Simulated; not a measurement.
# 8 CH4 in a periodic box: molecular dynamics, part 3 of 3

Purpose: to see how the packed molecules move, order and perhaps react. The start is relaxed first. Runs: 270 steps of 0.5 fs under a Langevin thermostat at 350 K; 260 steps of 0.5 fs under a Langevin thermostat and barostat at 350 K and 5 GPa. The molecules were packed at random to 0.423 g/cm³.

DFT PBE+D3(BJ), plane waves, PAW, scalar-relativistic, no spin polarisation. The steps go on from the part before.

### Step 11. Snapshots as a file

Extended XYZ, with forces in eV/Å:

```xyz
40
Lattice="6.461 0.000 0.000 0.000 6.461 0.000 0.000 0.000 6.461" Properties=species:S:1:pos:R:3:forces:R:3 pbc="T T T" time_fs=65.0 T=376 dE=2.6912
C     4.757    0.013    0.270    2.147   -0.746    1.330
H     4.848    0.579   -0.624   -0.140    0.157   -0.712
H     3.882   -0.557    0.422   -1.459   -0.049   -0.131
H     4.941    0.731    1.076   -0.147   -0.421   -0.046
H     5.548   -0.802    0.327   -0.737    1.216   -0.045
C     1.224    6.578    5.518    0.497    2.621    1.761
H     1.825    6.552    6.467   -0.051   -0.108   -1.332
H     0.929    7.686    5.389    0.471   -1.378   -0.101
H     0.338    6.074    5.766   -0.903   -0.643   -0.204
H     1.698    6.181    4.658    0.602   -0.282   -0.491
C     3.910    0.102    3.601    1.370    0.683    0.193
H     3.476    0.953    4.090   -0.826    0.100    0.157
H     4.571   -0.330    4.369   -0.592   -0.539   -0.815
H     4.578    0.576    2.869   -0.226   -0.404   -0.164
H     3.181   -0.556    3.143    0.175   -0.091    0.008
C     3.844    3.368    4.523    0.057    0.575    0.806
H     4.674    3.860    5.016   -0.683    0.807    0.311
H     3.162    4.041    4.008    0.574    0.127   -0.177
H     3.215    2.954    5.307    0.310   -0.999   -0.163
H     4.437    2.767    3.840   -1.148   -0.759    0.318
C     1.474    3.766    0.969    0.861    0.210    0.467
H     1.331    4.792    1.353    0.538   -0.543   -0.379
H     1.861    3.043    1.687   -0.187    0.415    0.205
H     2.096    3.652    0.114    1.083    0.731   -0.609
H     0.581    3.429    0.553   -1.626   -0.706   -0.315
C     0.339    3.823    4.118    2.142    2.012   -0.434
H     1.348    3.449    4.050    0.134   -0.528    0.089
H     0.182    4.173    5.125   -0.314    0.079    0.181
H    -0.358    3.136    3.788   -0.953   -1.205   -0.584
H     0.394    4.691    3.425   -0.616   -0.386    0.542
C     4.671    3.537    1.568    1.420   -0.032    0.338
H     4.409    2.609    2.097    0.095    0.528   -0.191
H     4.077    4.400    1.824   -0.258   -0.087    0.344
H     4.637    3.369    0.528   -0.603   -0.347   -1.332
H     5.739    3.803    1.648   -0.859   -0.246    0.969
C     1.050    0.873    2.239   -0.086   -1.334   -1.756
H     2.072    1.027    1.908    0.205    0.212    0.104
H     0.944   -0.188    2.520   -0.264    0.395   -0.280
H     0.375    1.196    1.435    0.213   -0.425    0.139
H     0.798    1.440    3.059   -0.213    1.388    1.999
40
Lattice="6.210 0.000 0.000 0.000 6.210 0.000 0.000 0.000 6.210" Properties=species:S:1:pos:R:3:forces:R:3 pbc="T T T" time_fs=130.0 T=496 dE=2.9850
C     4.721   -0.011   -0.329   -0.384   -0.547   -0.278
H     5.128    0.157   -1.332   -0.392   -0.210    0.372
H     4.124   -0.941   -0.329    0.056    0.409    0.012
H     4.103    0.857   -0.113    0.068   -0.492    0.492
H     5.540   -0.122    0.386   -0.289   -0.032   -0.149
C     1.447    6.899    4.927    0.113   -1.182   -1.891
H     1.666    7.352    5.867    0.113   -0.116    0.551
H     1.572    7.661    4.137    0.012   -0.521    0.611
H     0.453    6.445    4.793    0.689    0.697    0.477
H     2.111    6.003    4.682   -0.519    1.538    0.862
C     3.776   -0.362    2.710   -1.449    1.571   -0.415
H     2.999   -0.113    3.472    1.393    0.059   -0.508
H     4.083   -1.356    2.789    0.911   -1.338    0.609
H     4.551    0.376    2.444   -0.167   -0.393    0.944
H     3.183   -0.382    1.821   -0.334    0.157   -0.778
C     3.617    2.509    4.724   -1.657    2.018    0.436
H     3.009    3.164    4.059    0.444   -0.524   -0.072
H     3.532    1.495    4.492    0.100   -1.068   -1.212
H     3.022    2.546    5.664    1.004    0.414   -0.234
H     4.652    2.840    4.737   -0.152   -0.043    0.529
C     1.536    4.364    1.007    0.712   -2.099    0.782
H     0.978    5.129    0.587   -0.652    1.542   -1.175
H     1.922    4.717    1.968   -0.597   -0.723   -0.004
H     2.426    4.064    0.454   -0.195    0.309   -0.458
H     0.858    3.482    1.027    0.372    0.304    0.413
C     0.266    4.183    4.130   -1.194   -0.980   -0.638
H     1.235    4.416    4.533    0.429   -0.188   -0.022
H    -0.500    4.380    4.859   -0.051    0.516    0.508
H     0.075    3.114    3.952    0.784    0.179   -0.309
H    -0.006    4.750    3.227    0.317   -0.318    0.329
C     4.451    2.781    1.541   -0.340   -0.109   -1.701
H     3.424    2.460    1.626   -0.673   -0.630   -0.207
H     4.329    3.762    1.090    0.598    0.165   -0.106
H     5.037    2.072    0.897   -0.700    1.145    0.867
H     4.752    2.855    2.547    0.989    0.247    0.871
C     0.598    1.019    2.028    1.161   -0.042    1.343
H     1.559    1.514    2.266   -0.367    0.087    0.055
H     0.687    0.016    2.494   -0.170    0.544   -0.865
H     0.503    1.095    0.965   -0.391   -0.435   -0.172
H    -0.224    1.528    2.513    0.408    0.087    0.134
```

Reading of run 2. Against a set 350 K the second half averages 549 K with a spread of 76 K (in equilibrium 40 atoms would scatter by about 45 K, over a far longer run). The conserved energy strays from its start by at most 0.32 meV/atom, 0.6 % of the mean kinetic energy, which is good for a step of 0.5 fs. Over the second half H atoms stand 1.2 Å (root mean square) from where they began, and the farthest move is 2.7 Å. The volume changes by -52.5 % from first to last step, and is still moving at the end, so it is no equilibrium value.

### Step 12. Results

This closing draws on all 3 parts. Changes of volume or cell count from the first structure of part 1.

```
                                     quantity                                     value
                      relaxation of the start                   3 moves, 0.892 eV lower
                                run 1: length                       270 steps of 0.5 fs
      run 1: temperature, first and last step                             341 and 254 K
              run 1: temperature, second half             mean 285 K, from 223 to 326 K
         run 1: potential energy, second half   +18 meV/atom from this run's first step
 run 1: mean square displacement, second half                       H 0.935, C 0.267 Å²
                                run 2: length                       260 steps of 0.5 fs
      run 2: temperature, first and last step                             341 and 496 K
              run 2: temperature, second half             mean 549 K, from 376 to 679 K
         run 2: potential energy, second half  +112 meV/atom from this run's first step
run 2: largest change of the conserved energy                             0.32 meV/atom
           run 2: volume, first and last step                    12.60 and 5.99 Å³/atom
 run 2: mean square displacement, second half                         H 1.4, C 0.430 Å²
```

**Reading.** Mean temperatures of the second halves: 285 K, 549 K. In the last run: the volume changes by -52.5 % from first to last step, and is still moving at the end, so it is no equilibrium value. 130 fs on 40 atoms is far too short and small for converged averages. The nuclei move classically, without zero-point motion, which matters most for hydrogen. The settings are cheap ones for dynamics (low accuracy level or one k-point).

Wall times with 40 atoms in the input: PBE-D3(BJ) relaxation, 15 s; PBE-D3(BJ) dynamics run (2 runs), 8.8 to 9.5 min each. They ran on one thread of Arm Neoverse V1. Launch command: `dft run input.yaml --threads 1 --pin off --max-ram 3072MiB --backend cpu --events-out ev --progress --plain --runs-dir out`. This isn't a like-for-like benchmark. The hosts were shared with other jobs. The program was a development build.
